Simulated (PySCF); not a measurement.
# AcS₂⁻: structure of the singlet

The task is one start of a wider search on AcS₂⁻: the singlet, from a linear start. It is relaxed, tested by its Hessian and followed downhill if it is a saddle.

The runs use PySCF 2.14.0; PBE0, basis Ac Stuttgart RSC 1997 with ECP60, S def2-SVP, scalar-relativistic core potentials, no spin–orbit coupling, density fitting.

### Step 1. The starting structure

3 atoms, charge -1, spin multiplicity 1.

Bond lengths: Ac1–S2 2.470 Å, Ac1–S3 2.470 Å. Angles: S2–Ac1–S3 180.0°.

Coordinates in bohr (charge -1 multiplicity 1):
```
Ac    0.0000    0.0000    0.0000
S     0.0000    0.0000    4.6676
S     0.0000    0.0000   -4.6676
```

### Step 2. Finding the electronic state

One driver script runs all steps and calls PySCF; scf.py shows how it sets up the SCF of each step. The optimiser is the driver's own. After this first run the driver tries any further starts and a stability analysis.

File scf.py:

```python
from pyscf import gto, scf, dft
mol = gto.M(atom='''
Ac     0.000000     0.000000     0.000000
S      0.000000     0.000000     2.470000
S      0.000000     0.000000    -2.470000''',
    basis={'Ac': 'Stuttgart RSC 1997', 'S': 'def2-SVP'},
    ecp={'Ac': 'Stuttgart RSC 1997'},
    charge=-1, spin=0)
mf = dft.RKS(mol, xc='PBE0')
mf.grids.atom_grid = (50, 194)
mf.grids.prune = None
aux = {'Ac': 'AutoAux', 'S': 'def2-universal-JKFIT'}  # AutoAux: made from the orbital basis by basis_set_exchange (get_aux=1)
mf = mf.density_fit(auxbasis=aux)
mf.conv_tol = 1e-08
mf.diis_space = 10
mf.max_cycle = 60
mf.verbose = 4
# dm0: spherical densities of the free atoms in this basis, scaled to the electron count
mf.diis, mf.max_cycle = scf.ADIIS(), 15
mf.kernel(dm0)
mf.diis, mf.max_cycle = True, 60
mf.kernel(mf.make_rdm1())
```

Started as:

```bash
$ OMP_NUM_THREADS=2 python axn.py task.json out
```

Log:

```text
init E= -1181.00665818493
  HOMO = 0.0200360668847011  LUMO = 0.0270232147955206  gap/eV = 0.19013
cycle= 1 E= -1171.42686863073  delta_E= 9.58  |g|= 0.809  |ddm|= 3.86
  HOMO = -0.0123969034670972  LUMO = -0.00804191229101014  gap/eV = 0.11851
cycle= 2 E= -1170.59038567553  delta_E= 0.836  |g|= 1.66  |ddm|= 8.12
  HOMO = -0.0180762662096822  LUMO = 0.0192102366910315  gap/eV = 1.01462
cycle= 3 E= -1171.52750114789  delta_E= -0.937  |g|= 0.47  |ddm|= 4.34
  HOMO = 0.0116449217292068  LUMO = 0.0267397803990355  gap/eV = 0.41075
cycle= 4 E= -1171.55834007841  delta_E= -0.0308  |g|= 0.242  |ddm|= 3.36
  HOMO = -0.00569936962606513  LUMO = 0.0266928133467078  gap/eV = 0.88144
cycle= 5 E= -1171.57165290093  delta_E= -0.0133  |g|= 0.0932  |ddm|= 0.965
  HOMO = -0.00743744991650283  LUMO = 0.0267216307345399  gap/eV = 0.92952
cycle= 6 E= -1171.57263701217  delta_E= -0.000984  |g|= 0.0758  |ddm|= 0.308
  HOMO = -0.00307912715619314  LUMO = 0.0267165971208377  gap/eV = 0.81078
cycle= 7 E= -1171.57458879664  delta_E= -0.00195  |g|= 0.0139  |ddm|= 0.144
  HOMO = -0.0073481882677668  LUMO = 0.0267146545819332  gap/eV = 0.92690
cycle= 8 E= -1171.5745115477  delta_E= 7.72e-05  |g|= 0.0205  |ddm|= 0.0534
  HOMO = -0.00565917496732744  LUMO = 0.0267148727524973  gap/eV = 0.88094
cycle= 9 E= -1171.574650679  delta_E= -0.000139  |g|= 0.00327  |ddm|= 0.0263
  HOMO = -0.0044368473980724  LUMO = 0.0267160968400873  gap/eV = 0.84771
cycle= 10 E= -1171.57464881576  delta_E= 1.86e-06  |g|= 0.00401  |ddm|= 0.0163
  HOMO = -0.00497445238667626  LUMO = 0.0267157246898383  gap/eV = 0.86233
cycle= 11 E= -1171.57465415929  delta_E= -5.34e-06  |g|= 0.000621  |ddm|= 0.0067
  HOMO = -0.00514774195973988  LUMO = 0.0267153669616922  gap/eV = 0.86704
cycle= 12 E= -1171.57465411038  delta_E= 4.89e-08  |g|= 0.000739  |ddm|= 0.00451
  HOMO = -0.00508224698003759  LUMO = 0.026715534200979  gap/eV = 0.86526
cycle= 13 E= -1171.57465427638  delta_E= -1.66e-07  |g|= 0.000106  |ddm|= 0.00226
  HOMO = -0.00504411415551034  LUMO = 0.0267155661443778  gap/eV = 0.86422
cycle= 14 E= -1171.57465427365  delta_E= 2.73e-09  |g|= 0.000139  |ddm|= 0.000485
  HOMO = -0.00506273725121817  LUMO = 0.0267155561645375  gap/eV = 0.86473
cycle= 15 E= -1171.57465428003  delta_E= -6.38e-09  |g|= 2.41e-05  |ddm|= 0.000237
  HOMO = -0.00506453649583018  LUMO = 0.0267155457106226  gap/eV = 0.86478
Extra cycle  E= -1171.57465427974  delta_E= 2.85e-10  |g|= 3.82e-05  |ddm|= 0.000153
converged SCF energy = -1171.57465427974
init E= -1171.57465427974
  HOMO = -0.00506411692449266  LUMO = 0.0267155592218073  gap/eV = 0.86477
cycle= 1 E= -1171.57465427891  delta_E= 8.3e-10  |g|= 6.33e-05  |ddm|= 0.000226
  HOMO = -0.00506210994464119  LUMO = 0.0267155400856824  gap/eV = 0.86471
Extra cycle  E= -1171.5746542765  delta_E= 2.42e-09  |g|= 0.000107  |ddm|= 0.00035
converged SCF energy = -1171.5746542765
```

This step, with its further starts and checks, needed 29 s of wall time on 2 threads of Intel Xeon 6975P-C (Granite Rapids), shared host.

The starts that the driver tried:

| start | energy (Eh) |
| --- | --- |
| the minimal-basis guess | -1171.574654 |
| a thermally smeared density | -1171.574654 |
| a smeared PBE density | -1171.574654 |

The test of internal stability and the other starts found no lower closed-shell solution.

### Step 3. Linear start, singlet: relaxation

The program finds D∞h symmetry in the start, which this walk keeps.

scf.py, as its differences from that of step 2:

```diff
@@ -18,5 +18 @@
-# dm0: spherical densities of the free atoms in this basis, scaled to the electron count
-mf.diis, mf.max_cycle = scf.ADIIS(), 15
-mf.kernel(dm0)
-mf.diis, mf.max_cycle = True, 60
-mf.kernel(mf.make_rdm1())
+mf.kernel()
```

The optimiser's trace:

| step | energy (Eh) | change (kJ/mol) | largest symmetric gradient (Eh/bohr) |
| --- | --- | --- | --- |
| 0 | -1171.574654 | 0.00 | 0.06791 |
| 1 | -1171.594357 | -51.73 | 0.01905 |
| 2 | -1171.596453 | -57.23 | 0.00430 |
| 3 | -1171.596579 | -57.56 | 0.00039 |
| 4 | -1171.596581 | -57.57 | 0.00001 |

The walk took 30 s.

Positions (Å) and forces (eV/Å) along the way:

```
step 0
Ac   0.000   0.000   0.000   0.000   0.000   0.000
S    0.000   0.000   2.470   0.000   0.000   3.492
S    0.000   0.000  -2.470   0.000   0.000  -3.492
step 1
Ac   0.000   0.000   0.000   0.000   0.000   0.000
S    0.000   0.000   2.594   0.000   0.000   0.980
S    0.000   0.000  -2.594   0.000   0.000  -0.980
step 2
Ac   0.000   0.000   0.000   0.000   0.000   0.000
S    0.000   0.000   2.641   0.000   0.000   0.221
S    0.000   0.000  -2.641   0.000   0.000  -0.221
step 3
Ac   0.000   0.000   0.000   0.000   0.000   0.000
S    0.000   0.000   2.655   0.000   0.000   0.020
S    0.000   0.000  -2.655   0.000   0.000  -0.020
step 4
Ac   0.000   0.000   0.000   0.000   0.000   0.000
S    0.000   0.000   2.656   0.000   0.000   0.001
S    0.000   0.000  -2.656   0.000   0.000  -0.001
```

After 4 steps and 57.6 kJ/mol it ends at D∞h: Ac–S 2.656 Å (×2); S–Ac–S 180.0°.

### Step 4. Is it a minimum? Harmonic modes

The point is checked on the finer grid, and tightened if its gradient asks for it. The Hessian and the dipole derivatives come from central differences of analytic gradients, with steps of 0.02 bohr.

scf.py, as its differences from that of step 3:

```diff
@@ -3,3 +3,3 @@
-Ac     0.000000     0.000000     0.000000
-S      0.000000     0.000000     2.470000
-S      0.000000     0.000000    -2.470000''',
+Ac    -0.000000     0.000000     0.000000
+S      0.000000     0.000000     2.656293
+S     -0.000000    -0.000000    -2.656293''',
@@ -10 +10 @@
-mf.grids.atom_grid = (50, 194)
+mf.grids.atom_grid = (75, 302)
@@ -14 +14 @@
-mf.conv_tol = 1e-08
+mf.conv_tol = 1e-10
```

The driver hands on the density of the step before, so the log starts near convergence.

Log of the central SCF (cycles and frontier levels):

```text
init E= -1171.59730153262
  HOMO = -0.0270107735988449  LUMO = 0.0266964388171564  gap/eV = 1.46145
cycle= 1 E= -1171.59730153262  delta_E= 4.55e-13  |g|= 2.74e-06  |ddm|= 1.41e-05
  HOMO = -0.0270110066578226  LUMO = 0.0266964374697368  gap/eV = 1.46145
Extra cycle  E= -1171.59730153262  delta_E= 2.5e-12  |g|= 4.28e-06  |ddm|= 1.74e-05
converged SCF energy = -1171.59730153262
```

The whole step took 51 s.

Geometry: D∞h; Ac–S 2.656 Å (×2); S–Ac–S 180.0°.

Modes, for the most abundant isotopes:

| symmetry | ω (cm⁻¹) | IR (km/mol) | μ (u) |
| --- | --- | --- | --- |
| πu | 65i | 169 | 39.41 |
| σu+ | 315 | 224 | 39.41 |
| σg+ | 346 | 0.0 | 31.97 |

2 modes are imaginary, the largest at 65i cm⁻¹: a saddle point, not a minimum.

Constants and moments:

| Quantity | Value |
| --- | --- |
| Dipole moment about the centre of mass | 0.00 D |
| Highest occupied level | -0.74 eV |
| Lowest empty level | 0.73 eV |
| Rotational constants | 0.03736 cm⁻¹ |
| Zero-point energy (real modes) | 4.0 kJ/mol |
| Principal polarisabilities | 119.4, 119.4, 168.6 bohr³ |
| Principal traceless quadrupole moments about the centre of mass | -76.09, 38.04, 38.04 D Å |

Populations by atom (charges in e):

| atom | Mulliken | Löwdin | polar tensor | Mayer order to Ac1 |
| --- | --- | --- | --- | --- |
| Ac1 | 0.00 | -0.74 | 1.74 | – |
| S2,3 | -0.50 | -0.13 | -1.37 | 2.30 |

Mulliken populations on Ac1 (outside its core potential): s 4.21, p 12.60, d 11.57, f 0.63.

### Step 5. Leaving the saddle point

The atoms are moved a little along the softest imaginary mode and relaxed again.

The program finds C2v symmetry in the start, which this walk keeps.

scf.py, as its differences from that of step 4:

```diff
@@ -3,3 +3,3 @@
-Ac    -0.000000     0.000000     0.000000
-S      0.000000     0.000000     2.656293
-S     -0.000000    -0.000000    -2.656293''',
+Ac     0.045930    -0.053373     0.000000
+S     -0.163069     0.189495     2.656293
+S     -0.163069     0.189495    -2.656293''',
@@ -10 +10 @@
-mf.grids.atom_grid = (75, 302)
+mf.grids.atom_grid = (50, 194)
@@ -14 +14 @@
-mf.conv_tol = 1e-10
+mf.conv_tol = 1e-08
```

Steps of the walk:

| step | energy (Eh) | change (kJ/mol) | largest symmetric gradient (Eh/bohr) |
| --- | --- | --- | --- |
| 0 | -1171.597835 | 0.00 | 0.00646 |
| 1 | -1171.598611 | -2.04 | 0.00350 |
| 2 | -1171.603856 | -15.81 | 0.00911 |
| 3 | -1171.610696 | -33.77 | 0.01042 |
| 4 | -1171.610735 | -33.87 | 0.01594 |
| 5 | -1171.612559 | -38.66 | 0.00832 |
| 6 | -1171.613316 | -40.65 | 0.00117 |
| 7 | -1171.613455 | -41.01 | 0.00054 |
| 8 | -1171.613464 | -41.03 | 0.00007 |

The walk took 62 s.

After 8 steps and 41.0 kJ/mol it ends at C2v: Ac–S 2.594 Å (×2); S–Ac–S 116.9°.

### Step 6. Hessian and properties

The point was taken to the finer grid, but the Hessian ran out of time, so its nature is unknown.

### Step 7. What came out

| quantity | value |
| --- | --- |
| relaxations | 2 |
| converged | 2 |
| saddle points found | 1 |
| minima found | 0 |

No minimum was confirmed: the time limit cut the work short. The D∞h point found is a saddle, so the minimum has another shape. No equilibrium property of the molecule follows from this session.
